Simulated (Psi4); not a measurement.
# SrO (SMILES [O][Sr]) at CCSD(T)/def2-SV(P) (core potential, sweep point 1)

Aim: the vertical ionisation energy of SrO at CCSD(T)/def2-SV(P) (core potential, sweep point 1), from 2 runs. 

Program for the calculation: Psi4 1.11.

## 1. The system as given

SrO has 2 atoms, charge 0, and is taken as a singlet. As SMILES, `[O][Sr]`. The shape is that of a PBE0-D4/def2-TZVP optimisation.

Bond lengths: O1–Sr2 1.912 Å.

## 2. A single-point energy at CCSD(T)/def2-SV(P) (core potential, sweep point 1)

Contents of calc.dat:

```
memory 1600 MB

molecule geom {
  O      0.00000000     0.00000000     0.08600144
  Sr     0.00000000     0.00000000     3.69944125
  units au
  symmetry c1
}

set {
  basis def2-SV(P)
  reference rhf
  puream true
  scf_type pk
  num_frozen_docc 1
}

energy('ccsd(t)')
```

On the command line:

```sh
$ psi4 calc.dat calc.out -n 1
```

calc.out:

```text
[...]
    !!!  WARNING: ECP capability is in beta. Please check occupations closely.  !!!
[...]
  Running in c1 symmetry.
[...]
  Nuclear repulsion =   22.139568999767011
[...]
  Multiplicity = 1
[...]
  Nalpha       = 9
  Nbeta        = 9
[...]
    Number of basis functions: 37
[...]
   @RHF iter   1:  -104.66957205829728   -1.80812e-01   2.33051e-02 ADIIS/DIIS
[...]
   @RHF iter  14:  -105.06298776823496   -7.10543e-13   2.91572e-09 DIIS
[...]
    Orbital Energies [Eh]
    ---------------------
    Doubly Occupied:
       1A    -20.354945     2A     -1.869191     3A     -1.125436
       4A     -1.023948     5A     -1.023948     6A     -0.880679
       7A     -0.284198     8A     -0.284198     9A     -0.273128
[...]
  @RHF Final Energy:  -105.06298776823496
   => Energetics <=
    Nuclear Repulsion Energy =             22.1395689997670111
    One-Electron Energy =                -200.1657735028545630
    Two-Electron Energy =                  72.9632167348525797
    Total Energy =                       -105.0629877682349615
[...]
 Multipole Moments:
 ------------------------------------------------------------------------------------
     Multipole            Electronic (a.u.)      Nuclear  (a.u.)        Total (a.u.)
 ------------------------------------------------------------------------------------
 L = 1.  Multiply by 2.5417464519 to convert [e a0] to [Debye]
 Dipole X            :          0.0000000            0.0000000            0.0000000
 Dipole Y            :         -0.0000000            0.0000000           -0.0000000
 Dipole Z            :         23.0859683          -18.8946732            4.1912951
 Magnitude           :                                                    4.1912951
[...]
      * MP2 total energy                      = -105.370859185164605
[...]
      * CCSD total energy                     = -105.355002218327442
[...]
      * CCSD(T) total energy                  = -105.369685175235801
[...]
```

Run time: 5.4 s. Hardware: 1 thread of Intel Xeon at 2.70GHz, shared host; peak memory 0.2 GiB.

## 3. The doublet cation

Contents of osr.in:

```
memory 1600 MB

molecule mol {
  1 2
  O      0.00000000     0.00000000     0.08600144
  Sr     0.00000000     0.00000000     3.69944125
  units au
  symmetry c1
}

set {
  reference uhf
  puream true
  scf_type pk
  num_frozen_docc 1
  maxiter 100
}

e_tot = energy("ccsd(t)/def2-SV(P)")
print_variables()
```

On the command line:

```sh
$ psi4 osr.in osr.out -n 1
```

osr.out:

```text
[...]
    !!!  WARNING: ECP capability is in beta. Please check occupations closely.  !!!
[...]
  Running in c1 symmetry.
[...]
  Nuclear repulsion =   22.139568999767011
[...]
  Multiplicity = 2
[...]
  Nalpha       = 9
  Nbeta        = 8
[...]
    Number of basis functions: 37
[...]
   @UHF iter   1:  -104.79404111087698   -3.05281e-01   1.21713e-02 DIIS/ADIIS
[...]
   @UHF iter  13:  -104.91825906170324   -4.26326e-13   2.96018e-09 DIIS
[...]
   @S^2 Observed:                7.610041477E-01
[...]
    Orbital Energies [Eh]
    ---------------------
    Alpha Occupied:
       1A    -20.720298     2A     -2.162419     3A     -1.492694
       4A     -1.304244     5A     -1.304244     6A     -1.241452
       7A     -0.739695     8A     -0.667636     9A     -0.667636
    Alpha Virtual:
      10A     -0.176446    11A     -0.114847    12A     -0.114847
      13A     -0.101481    14A     -0.083894    15A     -0.083894
      16A     -0.024522    17A     -0.024522    18A     -0.009116
      19A      0.017911    20A      0.029515    21A      0.029515
      22A      0.039376    23A      0.039376    24A      0.078024
      25A      0.163863    26A      0.163863    27A      0.297213
[...]
  @UHF Final Energy:  -104.91825906170324
   => Energetics <=
    Nuclear Repulsion Energy =             22.1395689997670111
    One-Electron Energy =                -194.6155537299354705
    Two-Electron Energy =                  67.5577256684652099
    Total Energy =                       -104.9182590617032389
  UHF NO Occupations:
  HONO-2 :    7  A 1.9981404
  HONO-1 :    8  A 1.9981404
[...]
 Multipole Moments:
 ------------------------------------------------------------------------------------
     Multipole            Electronic (a.u.)      Nuclear  (a.u.)        Total (a.u.)
 ------------------------------------------------------------------------------------
 L = 1.  Multiply by 2.5417464519 to convert [e a0] to [Debye]
 Dipole X            :          0.0000000            0.0000000            0.0000000
 Dipole Y            :         -0.0000000            0.0000000           -0.0000000
 Dipole Z            :         21.6560944          -18.8946732            2.7614212
 Magnitude           :                                                    2.7614212
[...]
      * MP2 total energy                      = -105.130004667060660
[...]
      * CCSD total energy                     = -105.142928295484737
[...]
      * CCSD(T) total energy                     = -105.147788886491071
[...]
```

It took 6.6 s on 1 thread of Intel Xeon at 2.70GHz, shared host; peak memory 0.21 GiB.

## 4. Results

At CCSD(T)/def2-SV(P) (core potential, sweep point 1), 1 core orbital frozen:

| quantity | value |
| --- | --- |
| singlet SrO: total energy | -105.36969 Eh |
| singlet SrO: HOMO energy (Hartree–Fock orbitals) | -7.43 eV |
| singlet SrO: LUMO energy (Hartree–Fock orbitals) | -0.29 eV |
| singlet SrO: HOMO–LUMO gap (Hartree–Fock orbitals) | 7.15 eV |
| singlet SrO: correlation energy (1 core orbital frozen) | -306.7 mEh |
| singlet SrO: (T) correction | -14.68 mEh |
| singlet SrO: T1 diagnostic | 0.048 |
| doublet cation: total energy | -105.14779 Eh |
| doublet cation: HOMO energy (Hartree–Fock orbitals) (highest over α and β) | -16.65 eV |
| doublet cation: LUMO energy (Hartree–Fock orbitals) (lowest over α and β) | -4.82 eV |
| doublet cation: correlation energy (1 core orbital frozen) | -229.5 mEh |
| doublet cation: (T) correction | -4.86 mEh |
| doublet cation: ⟨S²⟩ of the reference determinant | 0.761 |
| doublet cation: T1 diagnostic | 0.021 |
| vertical ionisation energy (to the doublet cation) | 6.038 eV |

What this shows: The vertical ionisation energy comes to 6.04 eV (139 kcal/mol). The T1 diagnostic (singlet SrO) of 0.048 is above the customary mark for such species, so a single reference may not serve. The triples (singlet SrO) make up 4.8 % of the correlation energy. The triples (doublet cation) make up 2.1 % of the correlation energy.
